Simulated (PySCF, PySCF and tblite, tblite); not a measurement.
# 3-methyl-5-isoxazolecarboxylic acid (C₅H₅NO₃): a path driven as rotation about a bond, and NMR exchange, part 2 of 2

PySCF and tblite. Atoms count from 0.

## 9. Kinetics and line shapes

The job: settings as JSON, then the geometry in Å.

```
{"job": {"smiles": "Cc1cc(C(=O)O)on1", "charge": 0, "mult": 1, "motion": "rotation", "what": "aryl carbonyl or vinyl", "atoms": [3, 4], "drives": [{"terms": [["t", [2, 3, 4, 5], 0.25], ["t", [2, 3, 4, 6], 0.25], ["t", [7, 3, 4, 5], 0.25], ["t", [7, 3, 4, 6], 0.25]], "by": 180, "n": 12}], "study": "path", "level": {"kind": "nmr", "xc": "PBE0", "basis": "pcSseg-1"}, "fields": [60, 250, 500], "first": 0, "seed": 629, "kind": "path"}, "charge": 0, "multiplicity": 1}
C     -2.603094    -0.452226     0.403890
C     -1.206881    -0.286247    -0.064197
C     -0.087115     0.173234     0.673477
C      0.940335     0.129962    -0.235286
C      2.357749     0.487267    -0.073967
O      2.827996     0.895488     0.956560
O      3.062131     0.310726    -1.191160
O      0.469604    -0.317247    -1.411714
N     -0.843855    -0.567070    -1.291388
H     -2.997979     0.502122     0.747580
H     -3.217452    -0.826357    -0.409146
H     -2.636960    -1.152573     1.236449
H     -0.040018     0.483498     1.695312
H      3.990071     0.556485    -1.049175
```

Standard output:

```text
stationary points (kcal/mol above the start)
  n  kind          group   xTB      DFT    lowest mode
  0  minimum      Cs       0.00     0.00      54.8
  1  saddle       C1       4.10     7.00     -61.8
  2  minimum      Cs       0.75     0.65      51.7

GFN2-xTB energies: T/K, barrier G, reaction G (kcal/mol), k forward, k back (1/s)
 150.00     4.16     0.74   5.34e+06   6.48e+07
 200.00     4.26     0.74   1.86e+08   1.21e+09
 250.00     4.36     0.74    1.6e+09   7.15e+09
 298.15     4.47     0.74   6.52e+09   2.28e+10
 350.00     4.61     0.74   1.94e+10   5.63e+10
 400.00     4.74     0.74   4.28e+10   1.09e+11
 500.00     5.03     0.74   1.32e+11   2.76e+11

PBE0/pcSseg-1 + D3(BJ) energies: T/K, barrier G, reaction G (kcal/mol), k forward, k back (1/s)
 150.00     7.06     0.64        328   2.82e+03
 200.00     7.15     0.64   1.29e+05   6.46e+05
 250.00     7.25     0.64   4.76e+06   1.72e+07
 298.15     7.37     0.64   4.96e+07   1.46e+08
 350.00     7.50     0.64   3.04e+08   7.61e+08
 400.00     7.63     0.64   1.13e+09   2.51e+09
 500.00     7.92     0.63   7.17e+09   1.36e+10
```

Barriers by level (kcal/mol; entropies in cal/(mol K)). Zero-point and thermal terms come from xTB in every row. ΔG‡ leaves symmetry out; the rate counts equivalent paths (a factor of 2); effective ΔG‡, where given, is the barrier that would give that rate by Eyring's equation alone:

| level | ΔE‡ | with zero-point | ΔH‡ | ΔS‡ | ΔG‡ (298 K) | ΔE of reaction | k at 298 K (1/s) | effective ΔG‡ |
| --- | --- | --- | --- | --- | --- | --- | --- | --- |
| GFN2-xTB | 4.10 | 4.00 | 3.52 | -3.2 | 4.47 | 0.75 | 6.5e+09 | 4.06 |
| PBE0/pcSseg-1 + D3(BJ) | 6.99 | 6.89 | 6.41 | -3.2 | 7.37 | 0.65 | 5e+07 | 6.95 |

Sites that the driver pairs across this motion, and where their lines would merge (no couplings; faster rotations or exchange between molecules can average them sooner):

| nucleus | sites: shielding (ppm) | proton frequency (MHz) | spread (Hz) | coalescence (K) | lines at 298 K |
| --- | --- | --- | --- | --- | --- |
| 17O | O5: -85.3; O5 (end): -95.0 | 500 | 657 | 145 | – |
| 17O | O7: -68.5; O7 (end): -71.4 | 500 | 195 | 138 | – |
| 13C | C2: 64.9; C2 (end): 66.3 | 500 | 169 | 137 | – |
| 17O | O6: 131.1; O6 (end): 133.5 | 500 | 164 | 137 | – |
| 13C | C3: 17.4; C3 (end): 18.6 | 500 | 148 | 136 | – |
| 1H | H13: 25.12; H13 (end): 25.34 | 500 | 111 | 134 | – |
| 13C | C4: 24.9; C4 (end): 25.7 | 500 | 105 | 134 | – |
| 1H | H12: 24.48; H12 (end): 24.69 | 500 | 105 | 134 | – |

Rows that set an atom against itself at the end compare its shielding in the two forms.

Lines of quadrupolar nuclei are broad, so their coalescence could hardly be seen.

## 10. Shieldings, start: PBE0/IGLO-II

The job: settings as JSON, then the geometry in Å.

```
{"job": {"kind": "nmr", "xc": "PBE0", "basis": "IGLO-II", "pop": false}, "charge": 0, "multiplicity": 1}
C     -2.603094    -0.452226     0.403890
C     -1.206881    -0.286247    -0.064197
C     -0.087115     0.173234     0.673477
C      0.940335     0.129962    -0.235286
C      2.357749     0.487267    -0.073967
O      2.827996     0.895488     0.956560
O      3.062131     0.310726    -1.191160
O      0.469604    -0.317247    -1.411714
N     -0.843855    -0.567070    -1.291388
H     -2.997979     0.502122     0.747580
H     -3.217452    -0.826357    -0.409146
H     -2.636960    -1.152573     1.236449
H     -0.040018     0.483498     1.695312
H      3.990071     0.556485    -1.049175
```

Standard output:

```text
coarse grid: 12856 points
cycle   1  E = -473.3486713552  dE =  1.955e+00  |g| = 1.012e+00  |ddm| = 3.370e+00
cycle   2  E = -472.9472534285  dE =  4.014e-01  |g| = 1.796e+00  |ddm| = 1.920e+00
cycle   3  E = -473.5137532179  dE = -5.665e-01  |g| = 3.303e-01  |ddm| = 1.414e+00
cycle   4  E = -473.5315431010  dE = -1.779e-02  |g| = 1.218e-01  |ddm| = 2.426e-01
cycle   5  E = -473.5338454798  dE = -2.302e-03  |g| = 3.020e-02  |ddm| = 7.121e-02
cycle   6  E = -473.5339823994  dE = -1.369e-04  |g| = 1.545e-02  |ddm| = 2.569e-02
cycle   7  E = -473.5340282120  dE = -4.581e-05  |g| = 3.732e-03  |ddm| = 1.181e-02
cycle   8  E = -473.5340308998  dE = -2.688e-06  |g| = 8.778e-04  |ddm| = 2.649e-03
final grid: 127520 points
cycle   9  E = -473.5324750501  dE = -6.791e-05  |g| = 1.467e-02  |ddm| = 2.406e-02
cycle  10  E = -473.5323994864  dE =  7.556e-05  |g| = 2.523e-02  |ddm| = 2.116e-02
cycle  11  E = -473.5325094739  dE = -1.100e-04  |g| = 2.755e-03  |ddm| = 1.491e-02
cycle  12  E = -473.5325108729  dE = -1.399e-06  |g| = 6.284e-04  |ddm| = 1.797e-03
cycle  13  E = -473.5325109318  dE = -5.895e-08  |g| = 2.344e-04  |ddm| = 4.013e-04
cycle  14  E = -473.5325109434  dE = -1.154e-08  |g| = 5.182e-05  |ddm| = 1.595e-04
cycle  15  E = -473.5325109437  dE = -3.826e-10  |g| = 2.626e-05  |ddm| = 4.687e-05
converged SCF energy = -473.5325109437

GIAO shielding tensors (ppm)
atom      isotropic    diamagn.    paramagn.     s11        s22        s33       span
  0 C      176.219     244.778     -68.560    163.985    171.791    192.880     28.895
  1 C       25.449     253.531    -228.082    -67.109     17.584    125.872    192.981
  2 C       68.079     259.121    -191.042    -15.900     65.567    154.569    170.469
  3 C       20.960     255.826    -234.866    -54.143     23.005     94.018    148.160
  4 C       29.127     251.548    -222.421    -68.811     76.333     79.860    148.671
  5 O      -77.801     399.860    -477.661   -281.945   -224.582    273.124    555.069
  6 O      136.650     385.300    -248.650     -8.429    171.579    246.800    255.229
  7 O      -62.556     396.988    -459.544   -192.408   -145.595    150.336    342.745
  8 N     -152.003     321.537    -473.540   -401.220   -109.750     54.961    456.181
  9 H       29.749      28.949       0.801     25.543     28.033     35.671     10.128
 10 H       29.434      28.216       1.218     24.896     28.248     35.157     10.261
 11 H       29.750      28.943       0.806     25.537     28.044     35.668     10.132
 12 H       24.976      33.715      -8.739     22.656     24.100     28.173      5.517
 13 H       25.783      28.458      -2.676     21.457     22.276     33.614     12.157
```

Wall time 83 s (1 thread of Intel Xeon at 2.50GHz, shared host); peak memory 0.93 GiB.

This run: HOMO -8.08 eV, LUMO -1.82 eV; dipole 1.41 D.

## 11. Single-point energy, saddle of leg 1: PBE0/IGLO-II

The job: settings as JSON, then the geometry in Å.

```
{"job": {"kind": "sp", "xc": "PBE0", "basis": "IGLO-II", "pop": false}, "charge": 0, "multiplicity": 1}
C     -2.606231    -0.311809     0.381692
C     -1.189634    -0.377618    -0.048599
C     -0.071301     0.276427     0.540339
C      0.978105    -0.120372    -0.235770
C      2.436962     0.183958    -0.146038
O      3.235025    -0.477555     0.453643
O      2.734580     1.306098    -0.798079
O      0.533426    -0.938368    -1.202416
N     -0.800741    -1.084812    -1.074311
H     -2.957212     0.718389     0.356756
H     -3.215672    -0.918260    -0.281106
H     -2.703732    -0.679763     1.401626
H     -0.058755     0.923634     1.391250
H      3.685179     1.500051    -0.738988
```

Standard output:

```text
coarse grid: 12856 points
cycle   1  E = -473.3341769407  dE =  1.957e+00  |g| = 1.015e+00  |ddm| = 3.339e+00
cycle   2  E = -472.9064414343  dE =  4.277e-01  |g| = 1.843e+00  |ddm| = 1.777e+00
cycle   3  E = -473.5019421647  dE = -5.955e-01  |g| = 3.393e-01  |ddm| = 1.296e+00
cycle   4  E = -473.5207935477  dE = -1.885e-02  |g| = 1.226e-01  |ddm| = 2.452e-01
cycle   5  E = -473.5232184087  dE = -2.425e-03  |g| = 2.377e-02  |ddm| = 7.324e-02
cycle   6  E = -473.5233240270  dE = -1.056e-04  |g| = 8.420e-03  |ddm| = 1.960e-02
cycle   7  E = -473.5233355454  dE = -1.152e-05  |g| = 3.334e-03  |ddm| = 6.530e-03
cycle   8  E = -473.5233374512  dE = -1.906e-06  |g| = 1.100e-03  |ddm| = 2.687e-03
final grid: 127520 points
cycle   9  E = -473.5218721292  dE = -6.864e-05  |g| = 1.376e-02  |ddm| = 2.328e-02
cycle  10  E = -473.5218120025  dE =  6.013e-05  |g| = 2.302e-02  |ddm| = 1.881e-02
cycle  11  E = -473.5219017216  dE = -8.972e-05  |g| = 2.999e-03  |ddm| = 1.307e-02
cycle  12  E = -473.5219033153  dE = -1.594e-06  |g| = 7.033e-04  |ddm| = 1.960e-03
cycle  13  E = -473.5219033860  dE = -7.071e-08  |g| = 2.864e-04  |ddm| = 4.881e-04
cycle  14  E = -473.5219034014  dE = -1.538e-08  |g| = 8.546e-05  |ddm| = 2.018e-04
cycle  15  E = -473.5219034027  dE = -1.267e-09  |g| = 2.296e-05  |ddm| = 6.365e-05
cycle  16  E = -473.5219034028  dE = -1.074e-10  |g| = 7.086e-06  |ddm| = 2.132e-05
converged SCF energy = -473.5219034028
```

Run time: 43 s. Hardware: 1 thread of Intel Xeon at 2.50GHz, shared host; peak memory 0.7 GiB.

Key values: HOMO -7.85 eV, LUMO -0.71 eV; dipole 3.37 D.

## 12. Shieldings, end: PBE0/IGLO-II

The job: settings as JSON, then the geometry in Å.

```
{"job": {"kind": "nmr", "xc": "PBE0", "basis": "IGLO-II", "pop": false}, "charge": 0, "multiplicity": 1}
C     -2.582827    -0.263174     0.381208
C     -1.164666    -0.435948    -0.012976
C     -0.070642     0.422124     0.260140
C      0.994763    -0.211701    -0.329335
C      2.417061     0.157800    -0.408573
O      3.278134    -0.474583    -0.954712
O      2.643197     1.320636     0.221351
O      0.567229    -1.348645    -0.902933
N     -0.752838    -1.472063    -0.701457
H     -2.976468     0.663172    -0.033368
H     -3.166244    -1.101201     0.012785
H     -2.666273    -0.212167     1.465384
H     -0.066010     1.346446     0.796971
H      3.584503     1.550294     0.160037
```

Standard output:

```text
coarse grid: 12856 points
cycle   1  E = -473.3459352233  dE =  1.955e+00  |g| = 1.015e+00  |ddm| = 3.369e+00
cycle   2  E = -472.9216708651  dE =  4.243e-01  |g| = 1.831e+00  |ddm| = 1.877e+00
cycle   3  E = -473.5120443311  dE = -5.904e-01  |g| = 3.390e-01  |ddm| = 1.393e+00
cycle   4  E = -473.5309015265  dE = -1.886e-02  |g| = 1.200e-01  |ddm| = 2.478e-01
cycle   5  E = -473.5332616645  dE = -2.360e-03  |g| = 2.552e-02  |ddm| = 7.983e-02
cycle   6  E = -473.5333723218  dE = -1.107e-04  |g| = 1.255e-02  |ddm| = 2.508e-02
cycle   7  E = -473.5334029336  dE = -3.061e-05  |g| = 4.138e-03  |ddm| = 9.938e-03
cycle   8  E = -473.5334063621  dE = -3.429e-06  |g| = 9.103e-04  |ddm| = 2.785e-03
final grid: 127520 points
cycle   9  E = -473.5315924903  dE = -6.467e-05  |g| = 1.479e-02  |ddm| = 2.112e-02
cycle  10  E = -473.5315067901  dE =  8.570e-05  |g| = 2.627e-02  |ddm| = 2.164e-02
cycle  11  E = -473.5316265959  dE = -1.198e-04  |g| = 3.461e-03  |ddm| = 1.590e-02
cycle  12  E = -473.5316288819  dE = -2.286e-06  |g| = 6.854e-04  |ddm| = 2.335e-03
cycle  13  E = -473.5316289494  dE = -6.746e-08  |g| = 2.716e-04  |ddm| = 4.672e-04
cycle  14  E = -473.5316289637  dE = -1.435e-08  |g| = 8.750e-05  |ddm| = 2.056e-04
cycle  15  E = -473.5316289651  dE = -1.399e-09  |g| = 2.403e-05  |ddm| = 6.885e-05
cycle  16  E = -473.5316289653  dE = -1.203e-10  |g| = 5.967e-06  |ddm| = 2.125e-05
converged SCF energy = -473.5316289653

GIAO shielding tensors (ppm)
atom      isotropic    diamagn.    paramagn.     s11        s22        s33       span
  0 C      176.173     244.609     -68.436    163.876    171.786    192.856     28.980
  1 C       25.611     253.466    -227.855    -66.694     18.351    125.177    191.871
  2 C       69.205     257.575    -188.371    -11.129     66.034    152.709    163.838
  3 C       21.881     255.296    -233.415    -53.370     22.530     96.482    149.852
  4 C       29.910     250.793    -220.883    -74.271     78.676     85.326    159.597
  5 O      -87.830     395.896    -483.726   -320.337   -235.812    292.659    612.996
  6 O      138.726     388.594    -249.868     -0.565    153.862    262.880    263.445
  7 O      -65.404     396.022    -461.426   -191.779   -155.172    150.739    342.518
  8 N     -153.452     321.256    -474.708   -400.084   -120.916     60.645    460.729
  9 H       29.764      28.937       0.827     25.547     28.092     35.653     10.106
 10 H       29.421      28.082       1.340     24.877     28.170     35.218     10.341
 11 H       29.763      28.935       0.828     25.550     28.086     35.653     10.103
 12 H       25.191      33.273      -8.082     22.728     24.165     28.681      5.953
 13 H       25.986      29.200      -3.213     21.631     22.352     33.976     12.345
```

Wall time 83 s (1 thread of Intel Xeon at 2.50GHz, shared host); peak memory 0.87 GiB.

In short: HOMO -8.13 eV, LUMO -1.83 eV; dipole 4.49 D.

## 13. Second level: PBE0/IGLO-II + D3(BJ)

The job: settings as JSON, then the geometry in Å.

```
{"job": {"smiles": "Cc1cc(C(=O)O)on1", "charge": 0, "mult": 1, "motion": "rotation", "what": "aryl carbonyl or vinyl", "atoms": [3, 4], "drives": [{"terms": [["t", [2, 3, 4, 5], 0.25], ["t", [2, 3, 4, 6], 0.25], ["t", [7, 3, 4, 5], 0.25], ["t", [7, 3, 4, 6], 0.25]], "by": 180, "n": 12}], "study": "path", "level": {"kind": "nmr", "xc": "PBE0", "basis": "IGLO-II", "wide": true}, "fields": [60, 250, 500], "first": 0, "seed": 629, "kind": "pathvar"}, "charge": 0, "multiplicity": 1}
C     -2.603094    -0.452226     0.403890
C     -1.206881    -0.286247    -0.064197
C     -0.087115     0.173234     0.673477
C      0.940335     0.129962    -0.235286
C      2.357749     0.487267    -0.073967
O      2.827996     0.895488     0.956560
O      3.062131     0.310726    -1.191160
O      0.469604    -0.317247    -1.411714
N     -0.843855    -0.567070    -1.291388
H     -2.997979     0.502122     0.747580
H     -3.217452    -0.826357    -0.409146
H     -2.636960    -1.152573     1.236449
H     -0.040018     0.483498     1.695312
H      3.990071     0.556485    -1.049175
```

Standard output:

```text
stationary points (kcal/mol above the start)
  n  kind          group   xTB      DFT    lowest mode
  0  minimum      Cs       0.00     0.00      54.8
  1  saddle       C1       4.10     6.68     -61.8
  2  minimum      Cs       0.75     0.54      51.7

GFN2-xTB energies: T/K, barrier G, reaction G (kcal/mol), k forward, k back (1/s)
 150.00     4.16     0.74   5.34e+06   6.48e+07
 200.00     4.26     0.74   1.86e+08   1.21e+09
 250.00     4.36     0.74    1.6e+09   7.15e+09
 298.15     4.47     0.74   6.52e+09   2.28e+10
 350.00     4.61     0.74   1.94e+10   5.63e+10
 400.00     4.74     0.74   4.28e+10   1.09e+11
 500.00     5.03     0.74   1.32e+11   2.76e+11

PBE0/pcSseg-1 + D3(BJ) energies: T/K, barrier G, reaction G (kcal/mol), k forward, k back (1/s)
 150.00     7.06     0.64        328   2.82e+03
 200.00     7.15     0.64   1.29e+05   6.46e+05
 250.00     7.25     0.64   4.76e+06   1.72e+07
 298.15     7.37     0.64   4.96e+07   1.46e+08
 350.00     7.50     0.64   3.04e+08   7.61e+08
 400.00     7.63     0.64   1.13e+09   2.51e+09
 500.00     7.92     0.63   7.17e+09   1.36e+10

PBE0/IGLO-II + D3(BJ) energies: T/K, barrier G, reaction G (kcal/mol), k forward, k back (1/s)
 150.00     6.74     0.53        955   5.75e+03
 200.00     6.83     0.53   2.88e+05    1.1e+06
 250.00     6.93     0.53   9.04e+06   2.65e+07
 298.15     7.05     0.53    8.5e+07   2.09e+08
 350.00     7.18     0.53   4.81e+08   1.03e+09
 400.00     7.31     0.53   1.68e+09   3.28e+09
 500.00     7.61     0.53   9.88e+09   1.68e+10
```

Barriers by level (kcal/mol; entropies in cal/(mol K)). Zero-point and thermal terms come from xTB in every row. ΔG‡ leaves symmetry out; the rate counts equivalent paths (a factor of 2); effective ΔG‡, where given, is the barrier that would give that rate by Eyring's equation alone:

| level | ΔE‡ | with zero-point | ΔH‡ | ΔS‡ | ΔG‡ (298 K) | ΔE of reaction | k at 298 K (1/s) | effective ΔG‡ |
| --- | --- | --- | --- | --- | --- | --- | --- | --- |
| GFN2-xTB | 4.10 | 4.00 | 3.52 | -3.2 | 4.47 | 0.75 | 6.5e+09 | 4.06 |
| PBE0/pcSseg-1 + D3(BJ) | 6.99 | 6.89 | 6.41 | -3.2 | 7.37 | 0.65 | 5e+07 | 6.95 |
| PBE0/IGLO-II + D3(BJ) | 6.68 | 6.57 | 6.09 | -3.2 | 7.05 | 0.54 | 8.5e+07 | 6.64 |

## 14. Summary of results

This closing draws on all 2 parts.

| quantity | value |
| --- | --- |
| barrier (PBE0/pcSseg-1 + D3(BJ)) | ΔE‡ 7.0, ΔG‡(298 K) 7.4 kcal/mol |
| barrier (GFN2-xTB) | ΔE‡ 4.1 kcal/mol |
| rate at 298 K | 5e+07 s⁻¹ |
| end of the path | 0.7 kcal/mol from the start |

In words: The barrier is 7.0 kcal/mol at the DFT level (xTB: 4.1); with thermal terms and the count of paths the DFT value gives a rate of 5e+07 s⁻¹ at 298 K. An error of 1.4 kcal/mol changes that rate tenfold. PBE0/IGLO-II + D3(BJ) moves the barrier from 7.0 to 6.7 kcal/mol.
